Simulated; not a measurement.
# Be2Cd: what a guessed cell relaxes into, part 2 of 3

Aim: relax a trial structure of Be2Cd and see where it ends.

DFT PBE, scalar-relativistic, plane waves, PAW. The steps go on from the part before.

## 4. Another rough relaxation

The end of the coarse run is the new start.

Input file input.yaml:

```yaml
crystal:
  lattice:
    - [4.0805393991, -0.5564728109, 0.0]
    - [-1.4912616867, 3.8388282533, 0.0]
    - [0.0, 0.0, 23.8]
  atoms:
    - { symbol: Be, position: [0.3356724643, 0.6643275357, 0.2941176471] }
    - { symbol: Be, position: [0.6643275357, 0.3356724643, 0.2941176471] }
    - { symbol: Cd, position: [0.0, 0.0, 0.2941176471] }
  periodic: [true, true, false]
basis:
  ecutwfc: 420
kpoints:
  mp_grid: { grid: [6, 6, 1] }
hamiltonian:
  xc: pbe
scf:
  occupations: { method: gaussian, width: 0.1 }
  lower_state_search: "off"
output:
  forces: true
  stress: true
  eigenvalues: true
relax:
  adjacent_minimum: "off"
  f_tol: 0.04
  max_steps: 70
  cell: { stress_2d_tol: 0.16 }
```

The run is started by

```sh
> dft run input.yaml --threads 1 --pin off --max-ram 2048MiB --backend cpu --events-out ev --progress --plain --runs-dir out
```

Log:

```text
Warning: RAYON_NUM_THREADS=1 ignored (pool sized by the plan → 1); use --threads N
Engine: dft, x86_64-unknown-linux-gnu
Pseudopotentials: kind: paw
Pseudopotential: Be, paw, valence charge 2, recommended cutoff 420 eV (normal), Be.paw
Pseudopotential: Cd, paw, valence charge 20, recommended cutoff 420 eV (normal), Cd.paw
Functional definition: PBE
  parameter kappa = 0.804
  parameter beta = 0.06672455060314922
  exchange = pbe_x(kappa = kappa, mu = beta*pi^2/3)
  correlation = pbe_c(beta = beta)
Crystal: 3 atoms, lattice volume = 353.065 Å³
Basis set: ecut = 420 eV, 6835 PW (Γ), exchange–correlation on 60×60×320 points (8 copies of the dense FFT grid, shifted against one another)
Bands: 16, of which v1, the nominal top of the filled ones, is band 12 counted from 1 (11 counted from 0)
Symmetry: 8 space group operations
Space group: Cmmm (ITA 65), of the structure as read, at distance tolerance 7.1e-5 Å
k-points: 13 of 36
Non-local potential: Be, projectors of the file, l = 0: 2, l = 1: 2, l = 2: 1
Non-local potential: Cd, projectors of the file, l = 0: 3, l = 1: 2, l = 2: 2, l = 3: 1
PAW form: soft (Blöchl's): semilocal exchange-correlation on the pseudo side does not see the compensation charge
PAW one-centre angular grid: Be, 110 points (default); XC on 64 Gauss nodes
PAW one-centre angular grid: Cd, 590 points (default); XC on 64 Gauss nodes
Initial density: superposition of atomic densities (neutral atoms: chi_scale 0, normalization atom), corrected by the library's trained network
Initial wavefunctions: pseudopotential atomic-orbital guess
Functional: x = pbe(κ = 0.804, μ = 0.2195149727645171), c = pbe(β = 0.06672455060314922)
SCF iter   1: F=—  HF=-8437.579702 eV  |F-HF|=—  |Δ(HF+E_count)|=         —  Δρ=1.64e-3  dr2=2.29e-2  ethr=1.77e-3  ⟨swp⟩=14.2  Hψ=2013  notcnv=0
preconditioner: auto → LDOS  [insulator: Δε(μ)=0.335 eV  Ē_g=10.099 eV  σ=0.100 eV  W_gap=0.85  n_scr=12 (ndim 8)  ℏωp=7.9 eV  f_vac=0.793  D(μ)=1.35/eV (n_scr^D=6)  ε∞_Penn≈1.6  β→1.0]
SCF iter   2: F=—  HF=-8437.579047 eV  |F-HF|=—  |Δ(HF+E_count)|=   6.55e-4  Δρ=6.11e-4  dr2=1.13e-3  ethr=9.53e-5  ⟨swp⟩=3.5  Hψ=609  notcnv=0  defer=1
SCF iter   3: F=—  HF=-8437.579682 eV  |F-HF|=—  |Δ(HF+E_count)|=   6.35e-4  Δρ=3.97e-4  dr2=4.39e-4  ethr=4.71e-6  ⟨swp⟩=2.9  Hψ=463  notcnv=0  defer=1
SCF iter   4: F=—  HF=-8437.579561 eV  |F-HF|=—  |Δ(HF+E_count)|=   1.22e-4  Δρ=1.16e-4  dr2=4.49e-5  ethr=1.83e-6  ⟨swp⟩=2.5  Hψ=379  notcnv=0  defer=1
SCF iter   5: F=—  HF=-8437.579588 eV  |F-HF|=—  |Δ(HF+E_count)|=   2.73e-5  Δρ=6.10e-5  dr2=1.08e-5  ethr=1.87e-7  ⟨swp⟩=2.6  Hψ=377  notcnv=0  defer=1
SCF iter   6: F=—  HF=-8437.579586 eV  |F-HF|=—  |Δ(HF+E_count)|=   1.93e-6  Δρ=1.74e-5  dr2=9.72e-7  ethr=4.50e-8  ⟨swp⟩=2.8  Hψ=425  notcnv=0  defer=1
iter 7 did not close the SCF: its close was put off until two iterations running show no level that it waits for move by more than its bar (scf_convergence_deferred on its scf_iter line)
SCF iter   7: F=-8437.579586 eV  HF=-8437.579586 eV  |F-HF|=1.29e-8  |Δ(HF+E_count)|=   1.62e-7  Δρ=2.96e-6  dr2=2.75e-8  ethr=4.17e-10  ⟨swp⟩=11.0  Hψ=1456  notcnv=0
iter 8 did not close the SCF: its close was put off until two iterations running show no level that it waits for move by more than its bar (scf_convergence_deferred on its scf_iter line)
SCF iter   8: F=-8437.579586 eV  HF=-8437.579586 eV  |F-HF|=1.22e-9  |Δ(HF+E_count)|=  9.66e-10  Δρ=2.02e-7  dr2=1.54e-10  ethr=1.14e-10  ⟨swp⟩=3.2  Hψ=841  notcnv=0
SCF iter   9: F=-8437.579586 eV  HF=-8437.579586 eV  |F-HF|=2.66e-10  |Δ(HF+E_count)|=   1.01e-9  Δρ=4.11e-8  dr2=6.33e-12  ethr=1.00e-12  ⟨swp⟩=2.5  Hψ=703  notcnv=0
SCF 1 converged in 9 iterations: F = -8437.579586 eV  dr2 = 6.33e-12
relax step   1: F+E_penalty+E_count = -8437.57958576 eV  Δ(F+E_penalty+E_count) = +0.000e0 eV  max|allowed force component| = 3.151e-2 eV/Å  Δτ_max = 0.0000 Å  P = +0.240 N/m  Ω = 353.065 Å³  fix = [c, alpha, beta]  reactions: c +0.000 N/m  (9 SCF iters, dr2 threshold 1.00e-7 eV, accepted)
Crystal: 3 atoms, lattice volume = 354.255 Å³
Initial density: handed on by an earlier stage of this run
Initial wavefunctions: those handed on with the density
iter 1 solved again at ethr=1.94e-6 eV; its pass at ethr=3.10e-3 eV (dr2=4.66e-4 eV) is discarded
SCF iter   1: F=—  HF=-8437.582731 eV  |F-HF|=—  |Δ(HF+E_count)|=         —  Δρ=2.76e-4  dr2=4.38e-4  ethr=1.94e-6  ⟨swp⟩=3.5  Hψ=1585  notcnv=0
preconditioner: auto → LDOS  [insulator: Δε(μ)=0.299 eV  Ē_g=10.152 eV  σ=0.100 eV  W_gap=0.83  n_scr=12 (ndim 8)  ℏωp=7.9 eV  f_vac=0.794  D(μ)=1.33/eV (n_scr^D=6)  ε∞_Penn≈1.6  β→1.0]
SCF iter   2: F=—  HF=-8437.582582 eV  |F-HF|=—  |Δ(HF+E_count)|=   1.49e-4  Δρ=1.84e-4  dr2=9.20e-5  ethr=1.83e-6  ⟨swp⟩=2.1  Hψ=324  notcnv=0
SCF iter   3: F=—  HF=-8437.582643 eV  |F-HF|=—  |Δ(HF+E_count)|=   6.06e-5  Δρ=1.14e-4  dr2=3.50e-5  ethr=3.84e-7  ⟨swp⟩=2.8  Hψ=441  notcnv=0
SCF iter   4: F=—  HF=-8437.582636 eV  |F-HF|=—  |Δ(HF+E_count)|=   6.52e-6  Δρ=3.86e-5  dr2=4.75e-6  ethr=1.46e-7  ⟨swp⟩=2.8  Hψ=365  notcnv=0
SCF iter   5: F=-8437.582636 eV  HF=-8437.582636 eV  |F-HF|=3.20e-8  |Δ(HF+E_count)|=   5.68e-7  Δρ=6.30e-6  dr2=1.48e-7  ethr=1.25e-9  ⟨swp⟩=8.9  Hψ=1404  notcnv=0
SCF 2 converged in 5 iterations: F = -8437.582636 eV  dr2 = 1.48e-7
relax step   2: F+E_penalty+E_count = -8437.58263588 eV  Δ(F+E_penalty+E_count) = -3.050e-3 eV  max|allowed force component| = 2.502e-2 eV/Å  Δτ_max = 0.0058 Å  P = +0.067 N/m  Ω = 354.255 Å³  energy of the carried Pulay correction = -4.620e-5 eV  fix = [c, alpha, beta]  reactions: c +0.000 N/m  (5 SCF iters, dr2 threshold 3.00e-7 eV, accepted)
Crystal: 3 atoms, lattice volume = 354.707 Å³
Basis set: ecut = 420 eV, 6827 PW (Γ), exchange–correlation on 60×60×320 points (8 copies of the dense FFT grid, shifted against one another)
iter 1 solved again at ethr=2.05e-6 eV; its pass at ethr=3.10e-3 eV (dr2=4.93e-4 eV) is discarded
SCF iter   1: F=—  HF=-8437.583764 eV  |F-HF|=—  |Δ(HF+E_count)|=         —  Δρ=2.76e-4  dr2=4.25e-4  ethr=2.05e-6  ⟨swp⟩=3.7  Hψ=1589  notcnv=0
preconditioner: auto → LDOS  [insulator: Δε(μ)=0.317 eV  Ē_g=10.144 eV  σ=0.100 eV  W_gap=0.86  n_scr=12 (ndim 8)  ℏωp=7.9 eV  f_vac=0.794  D(μ)=1.41/eV (n_scr^D=6)  ε∞_Penn≈1.6  β→1.0]
SCF iter   2: F=—  HF=-8437.583603 eV  |F-HF|=—  |Δ(HF+E_count)|=   1.61e-4  Δρ=1.17e-4  dr2=4.35e-5  ethr=1.77e-6  ⟨swp⟩=2.2  Hψ=329  notcnv=0
SCF iter   3: F=—  HF=-8437.583662 eV  |F-HF|=—  |Δ(HF+E_count)|=   5.97e-5  Δρ=5.16e-5  dr2=7.16e-6  ethr=1.81e-7  ⟨swp⟩=3.2  Hψ=437  notcnv=0
SCF iter   4: F=—  HF=-8437.583662 eV  |F-HF|=—  |Δ(HF+E_count)|=   6.31e-9  Δρ=1.29e-5  dr2=5.71e-7  ethr=2.98e-8  ⟨swp⟩=2.5  Hψ=340  notcnv=0
SCF iter   5: F=-8437.583663 eV  HF=-8437.583663 eV  |F-HF|=1.26e-7  |Δ(HF+E_count)|=   7.16e-7  Δρ=2.66e-6  dr2=3.55e-8  ethr=5.90e-10  ⟨swp⟩=11.2  Hψ=1260  notcnv=0
SCF 3 converged in 5 iterations: F = -8437.583663 eV  dr2 = 3.55e-8
relax step   3: F+E_penalty+E_count = -8437.58366309 eV  Δ(F+E_penalty+E_count) = -1.027e-3 eV  max|allowed force component| = 1.143e-2 eV/Å  Δτ_max = 0.0095 Å  P = -0.005 N/m  Ω = 354.707 Å³  energy of the carried Pulay correction = -6.409e-5 eV  fix = [c, alpha, beta]  reactions: c +0.000 N/m  (5 SCF iters, dr2 threshold 1.42e-7 eV, accepted)
Initial wavefunctions: pseudopotential atomic-orbital guess (no wavefunctions were taken with the density)
iter 1 solved again at ethr=5.80e-7 eV; its pass at ethr=3.10e-3 eV (dr2=1.39e-4 eV) is discarded
SCF iter   1: F=—  HF=-8437.583692 eV  |F-HF|=—  |Δ(HF+E_count)|=         —  Δρ=7.94e-6  dr2=7.13e-8  ethr=5.80e-7  ⟨swp⟩=4.9  Hψ=2907  notcnv=0
eigensolver tolerance schedule: the retry pair's looser diagonalisation over-reported the residual by 1950.97 of it (diagonalisation noise at 0.58 of the residual, at the tolerance the schedule requests for it); recorded, not acted on — ethr = c·dr2/N_el stays at c = 1.0e-1
preconditioner: auto → LDOS  [insulator: Δε(μ)=0.313 eV  Ē_g=10.143 eV  σ=0.100 eV  W_gap=0.86  n_scr=12 (ndim 8)  ℏωp=7.9 eV  f_vac=0.794  D(μ)=1.40/eV (n_scr^D=6)  ε∞_Penn≈1.6  β→1.0]
SCF iter   2: F=—  HF=-8437.583725 eV  |F-HF|=—  |Δ(HF+E_count)|=   3.31e-5  Δρ=4.32e-6  dr2=4.70e-8  ethr=2.97e-10  ⟨swp⟩=4.8  Hψ=607  notcnv=0
SCF iter   3: F=—  HF=-8437.583725 eV  |F-HF|=—  |Δ(HF+E_count)|=   4.16e-8  Δρ=1.45e-6  dr2=5.89e-9  ethr=1.96e-10  ⟨swp⟩=2.2  Hψ=355  notcnv=0
SCF iter   4: F=—  HF=-8437.583725 eV  |F-HF|=—  |Δ(HF+E_count)|=   4.17e-8  Δρ=2.96e-7  dr2=3.46e-10  ethr=2.45e-11  ⟨swp⟩=3.5  Hψ=448  notcnv=0
SCF iter   5: F=-8437.583725 eV  HF=-8437.583725 eV  |F-HF|=5.82e-10  |Δ(HF+E_count)|=   6.79e-9  Δρ=6.88e-8  dr2=1.91e-11  ethr=1.28e-12  ⟨swp⟩=10.7  Hψ=1161  notcnv=0
SCF 4 converged in 5 iterations: F = -8437.583725 eV  dr2 = 1.91e-11
relax step   4: F+E_penalty+E_count = -8437.58372504 eV  Δ(F+E_penalty+E_count) = -6.195e-5 eV  max|allowed force component| = 1.147e-2 eV/Å  Δτ_max = 0.0000 Å  P = -0.005 N/m  Ω = 354.707 Å³  fix = [c, alpha, beta]  reactions: c +0.000 N/m  stress off target by 8.67e-2 N/m on what of the cell is left free  SCF on the basis re-selected at this cell (its energy is not comparable with the rows above)  (5 SCF iters)
basis re-selected at this cell: Δ(F+E_penalty+E_count) = -6.195e-5 eV, ΔP = -0.000 N/m vs the last step (what re-selecting the basis moved, of the pressure what is left beyond the Pulay correction that the steps carried, after the strain that the cell walked since its last selection, with what the two solves' SCF thresholds leave and, on support functions, any second-order correction that the steps lacked; it is no measure of the basis error at this ecutwfc). This SCF's stress stands 8.67e-2 N/m from its target on what of the cell is left free (relax.cell.stress_2d_tol is 1.60e-1 N/m) and its largest allowed force component is 1.15e-2 eV/Å (relax.f_tol is 4.00e-2 eV/Å): within both
SCF converged after 5 iterations
Free energy (F): -8437.583725 eV
Harris-Foulkes:  -8437.583725 eV  (|F-HF|=5.82e-10)
Internal energy: -8437.576723 eV  (E = F + TS)
E sigma→0 (E₀):  -8437.580224 eV
Entropy (-TS):   -0.007002 eV (-2.334 meV/atom)
Fermi energy:    -4.347265 eV
--- Per-component energies (eV) ---
  E_band       = -802.010224
  E_kinetic    = 539.549457
  E_local      = -22563.119448  (includes V_loc(G=0)·N_el)
  E_nonlocal   = 39.254026
  E_hartree    = 10989.344184
  E_xc         = -213.979240
  E_vxc        = -260.224700  (∫ρ·V_xc dr)
  E_paw        = -4198.147286  (= ΣΔE_a)
  E_vpaw       = -536.158416  (= ΣTr[D̂ρ^β])
  E_aug_tail   = 0.000013  (compensation charges beyond the density's cutoff)
  E_ewald      = 6969.521573
  E_smearing   = -0.007002  (= −TS)
  E_closure    = -0.000000  (closes the sum)
  Σ components = -8437.583725   (vs F -8437.583725, Δ=0.00e0)
--- Forces (eV/Å), atoms counted from 1 ---
  atom   1  Be     0.01146795    -0.00904646     0.00000000
  atom   2  Be    -0.01146795     0.00904646     0.00000000
  atom   3  Cd    -0.00000000    -0.00000000     0.00000000
  max |Σ_I F_I| component: 1.26e-29 eV/Å
--- 2D stress c σ (N/m, compression-positive) ---
        0.013932      -0.079393       0.000000
       -0.079393      -0.024083       0.000000
        0.000000       0.000000       0.000000
  P = ½ c Tr σ = -0.0051 N/m
--- Band table (eV; the first three rows and the last of 13) ---
  k-point 0: bands = ["-107.3142", "-68.3580", "-68.3561", "-68.3096", "-13.5998", "-13.5985", "-13.5561", "-13.0324", "-13.0309", "-11.0108", "-5.7081", "-1.8145 (-1.8145°)", "-1.8101 (-1.8100°)", "-1.5484 (-1.5484°)", "-1.5078", "-0.8053"]
  k-point 1: bands = ["-107.3142", "-68.3581", "-68.3562", "-68.3096", "-13.5974", "-13.5257", "-13.4578", "-13.0628", "-13.0371", "-10.8091", "-5.3263", "-4.2717", "-3.6372", "-0.5169 (-0.5177°)", "-0.4787", "0.1170"]
  k-point 2: bands = ["-107.3142", "-68.3582", "-68.3564", "-68.3096", "-13.6043", "-13.3685", "-13.2572", "-13.1225", "-13.0474", "-10.1168", "-6.7795", "-4.9622", "-4.2331", "-0.5615 (-0.5615°)", "-0.4242", "0.4117"]
  k-point 12: bands = ["-107.3142", "-68.3584", "-68.3563", "-68.3096", "-13.6070", "-13.2791", "-13.1636", "-13.1527", "-13.0519", "-8.9166", "-8.6072", "-5.4704", "-2.5754", "-2.4784", "-0.7131", "1.7578"]
  ° read free of the cell's end (the report's vacuum.weakly_bound_levels)
--- Relaxed structure (3 steps of the walk, 3 accepted, 1 SCFs on fresh bases) ---
  F+E_penalty+E_count = -8437.58372504 eV   max|allowed force component| = 1.147e-2 eV/Å   (the final SCF, on the basis selected at the relaxed cell)
  cell:  # Å, volume = 354.7067 Å³
    - [4.102181757874824, -0.5887534639390654, 0.0]
    - [-1.52769421135537, 3.8523598238654344, 0.0]
    - [0.0, 0.0, 23.8]
  atoms:
    - { symbol: Be, position: [0.3335179181553789, 0.6664820818446213, 0.2941176471] }
    - { symbol: Be, position: [0.6664820818446211, 0.33351791815537896, 0.2941176471] }
    - { symbol: Cd, position: [-4.3596037253176097e-20, -1.1929183807392454e-19, 0.2941176471] }
```

Run time: 30 s. Hardware: 1 thread of Intel Xeon Platinum 8259CL at 2.50GHz (Skylake/Cascade Lake), shared host; peak memory 0.58 GiB.

The steps of the relaxation:

```csv
step,energy from step 1 (eV/cell),largest force component (eV/Å),area (Å²)
1,0.0000,0.0315,14.835
2,-0.0030,0.0250,14.885
3,-0.0041,0.0114,14.904
4,-0.0041,0.0115,14.904
```

Step 1 is the start. The plane-wave basis is chosen anew at step 4, where the geometry repeats and the energy can jump.

```
                                               before          after
                                 a (Å)          4.118          4.144
                                 b (Å)          4.118          4.144
                                 γ (°)          119.0          119.8
                        area (Å²/atom)           4.94           4.97
thickness between outermost nuclei (Å)           0.00           0.00
                 shortest distance (Å)          2.332          2.388
                           layer group  cmmm (No. 47)  cmmm (No. 47)
```

(Part 2 of 3 ends here.)
